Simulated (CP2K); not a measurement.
# C2H3FSi (SMILES C#C[SiH2]F) at PM6

Aim: the vertical electron affinity of C2H3FSi at PM6, from 2 runs. 

The results are computed with CP2K 2026.2.

7 further runs of the same task are left out: 1 that didn't finish, 6 set aside as unsound or not needed.

## (1) The molecule

The species is C2H3FSi (7 atoms), meant as a singlet with charge 0. SMILES: `C#C[SiH2]F`. Geometry: relaxed at GFN2-xTB.

Bond lengths: C1–C2 1.202 Å, C2–Si3 1.846 Å, Si3–F4 1.610 Å, C1–H5 1.052 Å, Si3–H6 1.455 Å, Si3–H7 1.455 Å. Angles: C1–C2–Si3 179.2°, C2–Si3–F4 107.4°, C2–C1–H5 179.5°, C2–Si3–H6 111.0°, C2–Si3–H7 111.0°, F4–Si3–H6 105.2°, F4–Si3–H7 105.2°, H6–Si3–H7 116.4°.

## (2) Energy and forces at PM6

Contents of mol.inp:

```
&GLOBAL
  PROJECT_NAME mol
  RUN_TYPE ENERGY_FORCE
  PRINT_LEVEL MEDIUM
&END GLOBAL

&FORCE_EVAL
  METHOD QUICKSTEP
  &DFT
    CHARGE 0
    MULTIPLICITY 1
    &QS
      METHOD PM6
      EPS_DEFAULT 1.0E-10
      &SE
        &COULOMB
          CUTOFF [angstrom] 50
          RC_RANGE [angstrom] 0
        &END COULOMB
        &EXCHANGE
          CUTOFF [angstrom] 50
          RC_RANGE [angstrom] 0
        &END EXCHANGE
      &END SE
    &END QS
    # cluster boundary conditions
    &POISSON
      PERIODIC NONE
      POISSON_SOLVER ANALYTIC
    &END POISSON
    &SCF
      SCF_GUESS ATOMIC
      EPS_SCF 1.0E-06
      MAX_SCF 40
      &OT ON
        MINIMIZER DIIS
        PRECONDITIONER FULL_ALL
      &END OT
      &OUTER_SCF
        EPS_SCF 1.0E-06
        MAX_SCF 5
      &END OUTER_SCF
    &END SCF
    &PRINT
      &MOMENTS
        PERIODIC F
        REFERENCE COM
        MAX_MOMENT 1
      &END MOMENTS
      &MO_CUBES
        NLUMO 3
        NHOMO -1
        WRITE_CUBE F
      &END MO_CUBES
      &HIRSHFELD OFF
      &END HIRSHFELD
    &END PRINT
  &END DFT
  &SUBSYS
    # vacuum box
    &CELL
      ABC [angstrom] 18.2 20.8 18.7
      PERIODIC NONE
    &END CELL
    &COORD
      C      8.198110     8.955705     8.377700
      C      8.414420    10.064205     8.789210
      Si     8.762200    11.756975     9.438050
      F      8.130690    12.811305     8.398140
      H      8.008690     7.988695     8.008560
      H      8.060150    11.988545    10.691440
      H     10.191310    12.031175     9.437810
    &END COORD
  &END SUBSYS
  # extra output
  &PRINT
    &FORCES ON
    &END FORCES
  &END PRINT
&END FORCE_EVAL
```

Command:

```bash
$ OMP_NUM_THREADS=1 cp2k.psmp -i mol.inp > mol.out 2>&1
```

Log:

```text
CP2K| version string:                                       CP2K version 2026.2
[...]
 GLOBAL| Method name                                                        CP2K
[...]
 GLOBAL| Run type                                                   ENERGY_FORCE
[...]
                             - Atoms:                                          7
[...]
                             - Spherical basis functions:                     24
[...]
 Number of electrons:                                                         22
[...]
     1 OT DIIS     0.15E+00    0.0     0.30887250       -26.0294711852 -2.60E+01
[...]
     8 OT DIIS     0.15E+00    0.0     0.00000036       -30.5158217389 -1.52E-10
  *** SCF run converged in     8 steps ***
  Core-core repulsion energy [eV]:                           1020.34224943908134
  Core Hamiltonian energy [eV]:                             -1365.06688419525267
  Two-electron integral energy [eV]:                         -971.30620856029213
  Electronic energy [eV]:                                   -1850.71998847539885
  Total energy [eV]:                                         -830.37773903631739
  Atomic reference energy [eV]:                               827.84831976318412
  Heat of formation [kcal/mol]:                               -58.32979875647720
[...]
 SE_DIPOLE| Moment [Debye]         -0.62962624       1.40425962      -1.00889541
 SE_DIPOLE| Derivative [a.u.]       0.00000000       0.00000000       0.00000000
 *** WARNING in qs_scf_post_se.F:140 :: Printing of MO cube files not ***
 *** implemented for Semi-Empirical method.                           ***
 ENERGY| Total FORCE_EVAL ( QS ) energy [hartree]            -30.515821738940065
 FORCES| Atomic forces [hartree/bohr]
 FORCES|   Atom     x               y               z               |f|
 FORCES|      1 -4.43098150E-03 -2.19248514E-02 -9.05564632E-03   2.41316687E-02
 FORCES|      2  7.77132580E-03  3.29703539E-02  1.44254401E-02   3.68175374E-02
 FORCES|      3 -9.55412858E-03 -1.54275082E-02 -1.66729500E-02   2.46429837E-02
 FORCES|      4  2.35865472E-03 -2.95891287E-03  3.97702998E-03   5.48955234E-03
 FORCES|      5  1.33422834E-03  7.18771472E-03  3.03597925E-03   7.91584349E-03
 FORCES|      6  1.90822341E-03  1.15605833E-04  1.75286847E-03   2.59369026E-03
 FORCES|      7  6.12677821E-04  3.75980043E-05  2.53727852E-03   2.61047314E-03
 FORCES| Sum     1.80411242E-16 -3.19189120E-16  0.00000000E+00
 FORCES| Total atomic force                                       3.66646847E-16
[...]
```

It took 0.95 s on 1 thread of Arm Neoverse N1, shared host; peak memory 0.14 GiB.

## (3) The doublet anion, same level

Contents of qs.inp:

```
&GLOBAL
   PROJECT_NAME qs
   RUN_TYPE ENERGY_FORCE
   PRINT_LEVEL MEDIUM
&END

&FORCE_EVAL
   METHOD Quickstep
   &DFT
      CHARGE -1
      MULTIPLICITY 2
      UKS T
      ! Quickstep
      &QS
         METHOD PM6
         EPS_DEFAULT 1.0E-10
         &SE
            &COULOMB
               CUTOFF [angstrom] 50
               RC_RANGE [angstrom] 0
            &END
            &EXCHANGE
               CUTOFF [angstrom] 50
               RC_RANGE [angstrom] 0
            &END
         &END
      &END
      &POISSON
         PERIODIC NONE
         POISSON_SOLVER ANALYTIC
      &END
      &SCF
         SCF_GUESS ATOMIC
         EPS_SCF 1.0E-06
         MAX_SCF 150
         ADDED_MOS 4
         &DIAGONALIZATION
            ALGORITHM STANDARD
         &END
         &MIXING
            METHOD DIRECT_P_MIXING
            ALPHA 0.4
         &END
      &END
      &PRINT
         &MOMENTS
            PERIODIC F
            REFERENCE COM
            MAX_MOMENT 1
         &END
         &MO ON
            ENERGIES T
            OCCUPATION_NUMBERS T
            NDIGITS 6
            &EACH
               QS_SCF 0
            &END
            ADD_LAST NUMERIC
         &END
         &HIRSHFELD OFF
         &END
      &END
   &END
   ! atoms, cell and kinds
   &SUBSYS
      ! box in angstrom
      &CELL
         ABC 18.2 20.8 18.7
         PERIODIC NONE
      &END
      &COORD
         C      8.198110     8.955705     8.377700
         C      8.414420    10.064205     8.789210
         Si     8.762200    11.756975     9.438050
         F      8.130690    12.811305     8.398140
         H      8.008690     7.988695     8.008560
         H      8.060150    11.988545    10.691440
         H     10.191310    12.031175     9.437810
      &END
   &END
   ! extra output
   &PRINT
      &FORCES ON
      &END
   &END
&END
```

Command:

```bash
$ OMP_NUM_THREADS=1 cp2k.psmp -i qs.inp -o qs.out
```

Log:

```text
CP2K| version string:                                       CP2K version 2026.2
[...]
 GLOBAL| Method name                                                        CP2K
[...]
 GLOBAL| Run type                                                   ENERGY_FORCE
[...]
                             - Atoms:                                          7
[...]
                             - Spherical basis functions:                     24
[...]
 Number of electrons:                                                         12
[...]
     1 P_Mix/Diag. 0.40E+00    0.0     0.46308427       -25.8784821618 -2.59E+01
[...]
    28 DIIS/Diag.  0.15E-06    0.0     0.00000062       -30.5302889167 -1.88E-12
  *** SCF run converged in    28 steps ***
  Core-core repulsion energy [eV]:                           1020.34224943908134
  Core Hamiltonian energy [eV]:                             -1390.64586370757843
  Two-electron integral energy [eV]:                         -920.93559338845751
  Electronic energy [eV]:                                   -1851.11366040180746
  Total energy [eV]:                                         -830.77141096272589
  Atomic reference energy [eV]:                               827.84831976318412
  Heat of formation [kcal/mol]:                               -67.40808976476612
[...]
 SE_DIPOLE| Moment [Debye]          0.53965384       0.44396611       0.94690094
 SE_DIPOLE| Derivative [a.u.]       0.00000000       0.00000000       0.00000000
 ENERGY| Total FORCE_EVAL ( QS ) energy [hartree]            -30.530288916658073
 FORCES| Atomic forces [hartree/bohr]
 FORCES|   Atom     x               y               z               |f|
 FORCES|      1 -9.59439412E-03 -4.40612867E-02 -1.87253761E-02   4.88271348E-02
 FORCES|      2  1.22457999E-02  4.63029297E-02  2.25615825E-02   5.29428552E-02
 FORCES|      3 -1.04007640E-02 -1.48757789E-02 -1.80784818E-02   2.56182785E-02
 FORCES|      4  4.63633940E-05  1.13931938E-03  1.67974928E-04   1.15256834E-03
 FORCES|      5  2.67054347E-03  1.32089211E-02  5.57898444E-03   1.45853511E-02
 FORCES|      6  3.72403761E-04 -8.76336463E-04  5.49907159E-03   5.58089944E-03
 FORCES|      7  4.66004764E-03 -8.37768105E-04  2.99624438E-03   5.60315802E-03
 FORCES| Sum    -2.08166817E-16  6.10622664E-16 -2.77555756E-16
 FORCES| Total atomic force                                       7.02303822E-16
[...]
```

It took 0.52 s on 1 thread of Arm Neoverse N1, shared host; peak memory 0.14 GiB.

## (4) Outcome

Level: PM6.

```
                                                  quantity           value
                             singlet C2H3FSi: total energy    -30.51582 Eh
                            singlet C2H3FSi: dipole moment          1.84 D
singlet C2H3FSi: heat of formation at this unrelaxed shape  -58.3 kcal/mol
                 singlet C2H3FSi: largest force on an atom      1.893 eV/Å
                               doublet anion: total energy    -30.53029 Eh
         doublet anion: HOMO energy (highest over α and β)        -0.62 eV
          doublet anion: LUMO energy (lowest over α and β)         5.21 eV
  doublet anion: heat of formation at this unrelaxed shape  -67.4 kcal/mol
                   doublet anion: largest force on an atom      2.722 eV/Å
         vertical electron affinity (to the doublet anion)        0.394 eV
```

In words: At fixed nuclei the extra electron is bound by 0.39 eV (9.1 kcal/mol). The largest force (singlet C2H3FSi) is 1.89 eV/Å: the shape isn't a stationary point for this species at this level. A minimal valence basis can't be trusted even for the sign of an electron affinity.
